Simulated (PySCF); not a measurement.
**SrH at other levels of theory**

What do other methods print for SrH?

Method: method and basis as typed in the scripts; program: PySCF 2.14.0.

1 further run of the same task is left out (for a known fault of the program).

## 1. The starting structure

SrH: 2 atoms, charge 0, spin multiplicity 2.

Bond lengths: Sr1–H2 2.334 Å.

## 2. The base run

Input file input.py:

```python
from pyscf import gto, scf, mp

mol = gto.M(
    atom='Sr 0 0 0; H 0 0 2.334',
    basis='def2-svpd',
    ecp={'Sr': 'def2-svpd'},
    charge=0,
    spin=1,
    symmetry=True,
    verbose=3,
)
mf = scf.UHF(mol)
mf.kernel()
mp.MP2(mf).kernel()
mf.dip_moment()
print('orbital energies (hartree):', [e[max(0, n-3):n+3].round(4) for e, n in zip(mf.mo_energy, mol.nelec)])
```

Launch:

```sh
$ python input.py
```

Output:

```text
converged SCF energy = -30.8871275101699  <S^2> = 0.75471664  2S+1 = 2.0047111
E(UMP2) = -30.9717352266819  E_corr = -0.0846077165119851
E(SCS-UMP2) = -30.9711827010968  E_corr = -0.0840551909268818
Dipole moment(X, Y, Z, Debye):  0.00000,  0.00000, -3.32316
orbital energies (hartree): [array([-1.0991, -0.3205, -0.1939,  0.0044,  0.0044,  0.0284]), array([-1.1048, -1.0933, -0.2931,  0.0044,  0.0237,  0.0237])]
```

Wall time 0.88 s (1 thread, shared host).

Base result: E(SCF) = -30.887128 Eh, E(MP2) − E(SCF) = -0.08461 Eh, ⟨S²⟩ = 0.755, μ = 3.32 D (of the SCF density).

The bond length is a typed value, not an optimised one.

## 3. EOM-IP

Variant 1 changes step after the SCF: mp2 → eomip; number of roots: none → 4.

Edit input.py of step 2 so:

```diff
@@ -1,2 +1,2 @@
-from pyscf import gto, scf, mp
+from pyscf import gto, scf, cc
 
@@ -13,3 +13,6 @@
 mf.kernel()
-mp.MP2(mf).kernel()
+mycc = cc.CCSD(mf)
+mycc.kernel()
+e = mycc.ipccsd(nroots=4)[0]
+print('roots (eV) =', (e*27.211386).round(3))
 mf.dip_moment()
```

Launch:

```sh
$ python input.py
```

Output:

```text
converged SCF energy = -30.8871275101699  <S^2> = 0.75471664  2S+1 = 2.0047111
E(UCCSD) = -30.98572344655038  E_corr = -0.09859593638050511
roots (eV) = [5.344 7.581 7.805 9.022]
Dipole moment(X, Y, Z, Debye):  0.00000,  0.00000, -3.32316
orbital energies (hartree): [array([-1.0991, -0.3205, -0.1939,  0.0044,  0.0044,  0.0284]), array([-1.1048, -1.0933, -0.2931,  0.0044,  0.0237,  0.0237])]
```

It took 1.9 s on 1 thread, shared host.

Outcome: E(SCF) = -30.887128 Eh (no change), E(CCSD) − E(SCF) = -0.09860 Eh, ⟨S²⟩ = 0.755, μ = 3.32 D, ionisation roots 5.344, 7.581, 7.805, 9.022 eV.

## 4. Hcth407 (UKS)

Variant 2 changes functional: none (Hartree–Fock) → hcth407; SCF type: UHF → UKS; step after the SCF: mp2 → analyze.

Edit input.py of step 2 so:

```diff
@@ -1,2 +1,2 @@
-from pyscf import gto, scf, mp
+from pyscf import gto, dft
 
@@ -11,5 +11,5 @@
 )
-mf = scf.UHF(mol)
+mf = dft.UKS(mol, xc='hcth407')
 mf.kernel()
-mp.MP2(mf).kernel()
+mf.mulliken_pop()
 mf.dip_moment()
```

Launch:

```sh
$ python input.py
```

Output:

```text
converged SCF energy = -31.3902942185782  <S^2> = 0.75235296  2S+1 = 2.0023516
 ** Mulliken pop       alpha | beta **
pop of  0 Sr 4s        0.38022 | 0.37399
pop of  0 Sr 5s        0.60390 | 0.61356
pop of  0 Sr 6s        0.56281 | 0.24356
pop of  0 Sr 7s        0.35031 | 0.16625
pop of  0 Sr 4px       0.97695 | 0.97674
pop of  0 Sr 4py       0.97695 | 0.97674
pop of  0 Sr 4pz       0.98472 | 0.97968
pop of  0 Sr 5px       0.02228 | 0.02221
pop of  0 Sr 5py       0.02228 | 0.02221
pop of  0 Sr 5pz       0.08232 | 0.04277
pop of  0 Sr 6px       0.00105 | 0.00142
pop of  0 Sr 6py       0.00105 | 0.00142
pop of  0 Sr 6pz       0.15694 | 0.00630
pop of  0 Sr 7px      -0.00030 | -0.00037
pop of  0 Sr 7py      -0.00030 | -0.00037
pop of  0 Sr 7pz      -0.01041 | 0.00147
pop of  0 Sr 4dxy      0.00000 | 0.00000
pop of  0 Sr 4dyz      0.00006 | 0.00005
pop of  0 Sr 4dz^2     0.17577 | 0.06273
pop of  0 Sr 4dxz      0.00006 | 0.00005
pop of  0 Sr 4dx2-y2    0.00000 | 0.00000
pop of  0 Sr 5dxy      0.00000 | 0.00000
pop of  0 Sr 5dyz     -0.00000 | -0.00000
pop of  0 Sr 5dz^2     0.02969 | 0.00377
pop of  0 Sr 5dxz     -0.00000 | -0.00000
pop of  0 Sr 5dx2-y2    0.00000 | 0.00000
pop of  1 H 1s        0.38899 | 0.27604
pop of  1 H 2s        0.29010 | 0.22986
pop of  1 H 2px       0.00001 | 0.00001
pop of  1 H 2py       0.00001 | 0.00001
pop of  1 H 2pz       0.00084 | 0.00081
pop of  1 H 3px      -0.00003 | -0.00005
pop of  1 H 3py      -0.00003 | -0.00005
pop of  1 H 3pz       0.00378 | -0.00079
In total             6.00000 | 5.00000
 ** Mulliken atomic charges   ( Nelec_alpha | Nelec_beta ) **
charge of  0Sr =      0.18950  (     5.31633      4.49417 )
charge of  1H =     -0.18950  (     0.68367      0.50583 )
Dipole moment(X, Y, Z, Debye):  0.00000,  0.00000, -3.17541
orbital energies (hartree): [array([-0.855 , -0.1967, -0.1243, -0.0618, -0.0618, -0.0557]), array([-0.8624, -0.8522, -0.1825, -0.1378, -0.0914, -0.0914])]
```

Run time: 2.4 s. Hardware: 1 thread, shared host.

Result: E(SCF) = -31.390294 Eh, ⟨S²⟩ = 0.752, μ = 3.18 D.

## 5. Hf,lyp (UKS)

Variant 3 changes functional: none (Hartree–Fock) → hf,lyp; SCF type: UHF → UKS; step after the SCF: mp2 → analyze.

Edit input.py of step 2 so:

```diff
@@ -1,2 +1,2 @@
-from pyscf import gto, scf, mp
+from pyscf import gto, dft
 
@@ -11,5 +11,5 @@
 )
-mf = scf.UHF(mol)
+mf = dft.UKS(mol, xc='hf,lyp')
 mf.kernel()
-mp.MP2(mf).kernel()
+mf.mulliken_pop()
 mf.dip_moment()
```

Launch:

```sh
$ python input.py
```

Output:

```text
converged SCF energy = -31.1628740739816  <S^2> = 0.75474084  2S+1 = 2.0047352
 ** Mulliken pop       alpha | beta **
pop of  0 Sr 4s        0.37551 | 0.36757
pop of  0 Sr 5s        0.60611 | 0.61440
pop of  0 Sr 6s        0.48514 | 0.15364
pop of  0 Sr 7s        0.38659 | 0.05218
pop of  0 Sr 4px       0.97325 | 0.97597
pop of  0 Sr 4py       0.97325 | 0.97597
pop of  0 Sr 4pz       0.98553 | 0.97808
pop of  0 Sr 5px       0.02719 | 0.02518
pop of  0 Sr 5py       0.02719 | 0.02518
pop of  0 Sr 5pz       0.08611 | 0.05595
pop of  0 Sr 6px      -0.00057 | -0.00143
pop of  0 Sr 6py      -0.00057 | -0.00143
pop of  0 Sr 6pz       0.22066 | 0.05625
pop of  0 Sr 7px       0.00018 | 0.00030
pop of  0 Sr 7py       0.00018 | 0.00030
pop of  0 Sr 7pz      -0.01199 | -0.00276
pop of  0 Sr 4dxy      0.00000 | 0.00000
pop of  0 Sr 4dyz      0.00008 | 0.00005
pop of  0 Sr 4dz^2     0.09454 | 0.07243
pop of  0 Sr 4dxz      0.00008 | 0.00005
pop of  0 Sr 4dx2-y2    0.00000 | 0.00000
pop of  0 Sr 5dxy      0.00000 | 0.00000
pop of  0 Sr 5dyz     -0.00000 | -0.00000
pop of  0 Sr 5dz^2     0.01640 | 0.01339
pop of  0 Sr 5dxz     -0.00000 | -0.00000
pop of  0 Sr 5dx2-y2    0.00000 | 0.00000
pop of  1 H 1s        0.34844 | 0.28220
pop of  1 H 2s        0.40443 | 0.35154
pop of  1 H 2px       0.00000 | 0.00000
pop of  1 H 2py       0.00000 | 0.00000
pop of  1 H 2pz       0.00083 | 0.00099
pop of  1 H 3px      -0.00014 | -0.00007
pop of  1 H 3py      -0.00014 | -0.00007
pop of  1 H 3pz       0.00170 | 0.00414
In total             6.00000 | 5.00000
 ** Mulliken atomic charges   ( Nelec_alpha | Nelec_beta ) **
charge of  0Sr =      0.39389  (     5.24486      4.36125 )
charge of  1H =     -0.39389  (     0.75514      0.63875 )
Dipole moment(X, Y, Z, Debye):  0.00000,  0.00000, -3.73458
orbital energies (hartree): [array([-1.1269, -0.3431, -0.2019,  0.0034,  0.0034,  0.0247]), array([-1.1318, -1.1208, -0.3137, -0.0295,  0.0064,  0.0064])]
```

Run time: 1.7 s. Hardware: 1 thread, shared host.

Result: E(SCF) = -31.162874 Eh, ⟨S²⟩ = 0.755, μ = 3.73 D.

## 6. Pw6b95 (UKS)

Variant 4 changes functional: none (Hartree–Fock) → pw6b95; SCF type: UHF → UKS; step after the SCF: mp2 → analyze.

Edit input.py of step 2 so:

```diff
@@ -1,2 +1,2 @@
-from pyscf import gto, scf, mp
+from pyscf import gto, dft
 
@@ -11,5 +11,5 @@
 )
-mf = scf.UHF(mol)
+mf = dft.UKS(mol, xc='pw6b95')
 mf.kernel()
-mp.MP2(mf).kernel()
+mf.mulliken_pop()
 mf.dip_moment()
```

Launch:

```sh
$ python input.py
```

Output:

```text
converged SCF energy = -31.236149604621  <S^2> = 0.75203971  2S+1 = 2.0020387
 ** Mulliken pop       alpha | beta **
pop of  0 Sr 4s        0.37895 | 0.37173
pop of  0 Sr 5s        0.60351 | 0.61316
pop of  0 Sr 6s        0.55154 | 0.22141
pop of  0 Sr 7s        0.35764 | 0.07671
pop of  0 Sr 4px       0.97210 | 0.97541
pop of  0 Sr 4py       0.97210 | 0.97541
pop of  0 Sr 4pz       0.98186 | 0.97665
pop of  0 Sr 5px       0.02830 | 0.02475
pop of  0 Sr 5py       0.02830 | 0.02475
pop of  0 Sr 5pz       0.09334 | 0.05218
pop of  0 Sr 6px      -0.00052 | -0.00022
pop of  0 Sr 6py      -0.00052 | -0.00022
pop of  0 Sr 6pz       0.19032 | 0.04235
pop of  0 Sr 7px       0.00010 | 0.00001
pop of  0 Sr 7py       0.00010 | 0.00001
pop of  0 Sr 7pz      -0.00791 | -0.00029
pop of  0 Sr 4dxy      0.00000 | 0.00000
pop of  0 Sr 4dyz      0.00008 | 0.00004
pop of  0 Sr 4dz^2     0.14748 | 0.08140
pop of  0 Sr 4dxz      0.00008 | 0.00004
pop of  0 Sr 4dx2-y2    0.00000 | 0.00000
pop of  0 Sr 5dxy      0.00000 | 0.00000
pop of  0 Sr 5dyz     -0.00000 | -0.00000
pop of  0 Sr 5dz^2     0.02686 | 0.01352
pop of  0 Sr 5dxz     -0.00000 | -0.00000
pop of  0 Sr 5dx2-y2    0.00000 | 0.00000
pop of  1 H 1s        0.36744 | 0.29185
pop of  1 H 2s        0.30533 | 0.25725
pop of  1 H 2px       0.00000 | 0.00000
pop of  1 H 2py       0.00000 | 0.00000
pop of  1 H 2pz       0.00077 | 0.00082
pop of  1 H 3px      -0.00006 | 0.00001
pop of  1 H 3py      -0.00006 | 0.00001
pop of  1 H 3pz       0.00287 | 0.00126
In total             6.00000 | 5.00000
 ** Mulliken atomic charges   ( Nelec_alpha | Nelec_beta ) **
charge of  0Sr =      0.22752  (     5.32369      4.44879 )
charge of  1H =     -0.22752  (     0.67631      0.55121 )
Dipole moment(X, Y, Z, Debye):  0.00000,  0.00000, -3.73621
orbital energies (hartree): [array([-0.9159, -0.2225, -0.1432, -0.0403, -0.0403, -0.0299]), array([-0.9232, -0.9114, -0.2049, -0.0759, -0.0201, -0.0201])]
```

Wall time 2.9 s (1 thread, shared host).

Outcome: E(SCF) = -31.236150 Eh, ⟨S²⟩ = 0.752, μ = 3.74 D.

## 7. TDA

Variant 5 changes step after the SCF: mp2 → tda; number of roots: none → 6.

Edit input.py of step 2 so:

```diff
@@ -1,2 +1,2 @@
-from pyscf import gto, scf, mp
+from pyscf import gto, scf, tdscf
 
@@ -13,3 +13,6 @@
 mf.kernel()
-mp.MP2(mf).kernel()
+td = tdscf.TDA(mf)
+td.nstates = 6
+td.kernel()
+td.analyze(verbose=3)
 mf.dip_moment()
```

Launch:

```sh
$ python input.py
```

Output:

```text
converged SCF energy = -30.8871275101699  <S^2> = 0.75471664  2S+1 = 2.0047111
Excitation energies (eV)
[1.60751845 1.60751845 1.91143263 2.3903804  2.3903804  2.90831313]

** Excitation energies and oscillator strengths **
Excited State   1:  E1y      1.60752 eV    771.28 nm  f=0.2356
Excited State   2:  E1x      1.60752 eV    771.28 nm  f=0.2356
Excited State   3:   A1      1.91143 eV    648.65 nm  f=0.1549
Excited State   4:  E2y      2.39038 eV    518.68 nm  f=0.0000
Excited State   5:  ???      2.39038 eV    518.68 nm  f=0.0000
Excited State   6:  E1y      2.90831 eV    426.31 nm  f=0.0029
Dipole moment(X, Y, Z, Debye):  0.00000,  0.00000, -3.32316
orbital energies (hartree): [array([-1.0991, -0.3205, -0.1939,  0.0044,  0.0044,  0.0284]), array([-1.1048, -1.0933, -0.2931,  0.0044,  0.0237,  0.0237])]
```

It took 1.1 s on 1 thread, shared host.

Outcome: E(SCF) = -30.887128 Eh (no change), ⟨S²⟩ = 0.755, μ = 3.32 D, excitations 1.61, 1.61, 1.91, 2.39, 2.39 eV.

The absorption lines that the run found.

```tsv
excitation energy (eV)	relative intensity
1.61	100
1.91	33
2.91	1
```

## 8. R2scan (UKS)

Variant 6 changes functional: none (Hartree–Fock) → r2scan; SCF type: UHF → UKS; step after the SCF: mp2 → analyze.

Edit input.py of step 2 so:

```diff
@@ -1,2 +1,2 @@
-from pyscf import gto, scf, mp
+from pyscf import gto, dft
 
@@ -11,5 +11,5 @@
 )
-mf = scf.UHF(mol)
+mf = dft.UKS(mol, xc='r2scan')
 mf.kernel()
-mp.MP2(mf).kernel()
+mf.mulliken_pop()
 mf.dip_moment()
```

Launch:

```sh
$ python input.py
```

Output:

```text
converged SCF energy = -31.2488265518389  <S^2> = 0.75307621  2S+1 = 2.0030739
 ** Mulliken pop       alpha | beta **
pop of  0 Sr 4s        0.37865 | 0.37139
pop of  0 Sr 5s        0.60429 | 0.61427
pop of  0 Sr 6s        0.52432 | 0.18700
pop of  0 Sr 7s        0.37459 | 0.08524
pop of  0 Sr 4px       0.97167 | 0.97799
pop of  0 Sr 4py       0.97167 | 0.97799
pop of  0 Sr 4pz       0.98224 | 0.97736
pop of  0 Sr 5px       0.02782 | 0.02190
pop of  0 Sr 5py       0.02782 | 0.02190
pop of  0 Sr 5pz       0.08541 | 0.04791
pop of  0 Sr 6px       0.00073 | -0.00013
pop of  0 Sr 6py       0.00073 | -0.00013
pop of  0 Sr 6pz       0.19474 | 0.04530
pop of  0 Sr 7px      -0.00021 | -0.00000
pop of  0 Sr 7py      -0.00021 | -0.00000
pop of  0 Sr 7pz      -0.01400 | -0.00237
pop of  0 Sr 4dxy      0.00000 | 0.00000
pop of  0 Sr 4dyz      0.00009 | 0.00005
pop of  0 Sr 4dz^2     0.16095 | 0.09727
pop of  0 Sr 4dxz      0.00009 | 0.00005
pop of  0 Sr 4dx2-y2    0.00000 | 0.00000
pop of  0 Sr 5dxy      0.00000 | 0.00000
pop of  0 Sr 5dyz     -0.00000 | -0.00000
pop of  0 Sr 5dz^2     0.02601 | 0.01400
pop of  0 Sr 5dxz     -0.00000 | -0.00000
pop of  0 Sr 5dx2-y2    0.00000 | 0.00000
pop of  1 H 1s        0.36086 | 0.28919
pop of  1 H 2s        0.31870 | 0.26938
pop of  1 H 2px       0.00001 | 0.00001
pop of  1 H 2py       0.00001 | 0.00001
pop of  1 H 2pz       0.00085 | 0.00087
pop of  1 H 3px      -0.00010 | 0.00018
pop of  1 H 3py      -0.00010 | 0.00018
pop of  1 H 3pz       0.00241 | 0.00318
In total             6.00000 | 5.00000
 ** Mulliken atomic charges   ( Nelec_alpha | Nelec_beta ) **
charge of  0Sr =      0.24562  (     5.31737      4.43701 )
charge of  1H =     -0.24562  (     0.68263      0.56299 )
Dipole moment(X, Y, Z, Debye):  0.00000,  0.00000, -3.71113
orbital energies (hartree): [array([-0.865 , -0.1872, -0.1271, -0.061 , -0.061 , -0.0503]), array([-0.8743, -0.862 , -0.1737, -0.0759, -0.0224, -0.0213])]
```

Wall time 2.8 s (1 thread, shared host).

This run: E(SCF) = -31.248827 Eh, ⟨S²⟩ = 0.753, μ = 3.71 D.

## 9. All runs together

```
          run  E(SCF) (hartree)  from base (eV)  SCF dipole (D)                                   after the SCF
         base        -30.887128               0            3.32                       MP2 correlation -2.302 eV
       EOM-IP        -30.887128          0.0000            3.32  CCSD correlation -2.683 eV, first root 5.34 eV
hcth407 (UKS)        -31.390294  not comparable            3.18                                             n/a
 hf,lyp (UKS)        -31.162874  not comparable            3.73                                             n/a
 pw6b95 (UKS)        -31.236150  not comparable            3.74                                             n/a
          TDA        -30.887128          0.0000            3.32                       lowest root found 1.61 eV
 r2scan (UKS)        -31.248827  not comparable            3.71                                             n/a
```

Wall time on 1 thread, shared host, start-up included: base 0.88 s; EOM-IP 1.9 s; hcth407 (UKS) 2.4 s; hf,lyp (UKS) 1.7 s; pw6b95 (UKS) 2.9 s; TDA 1.1 s; r2scan (UKS) 2.8 s.

**Reading.** A lower total energy from another functional means nothing by itself.
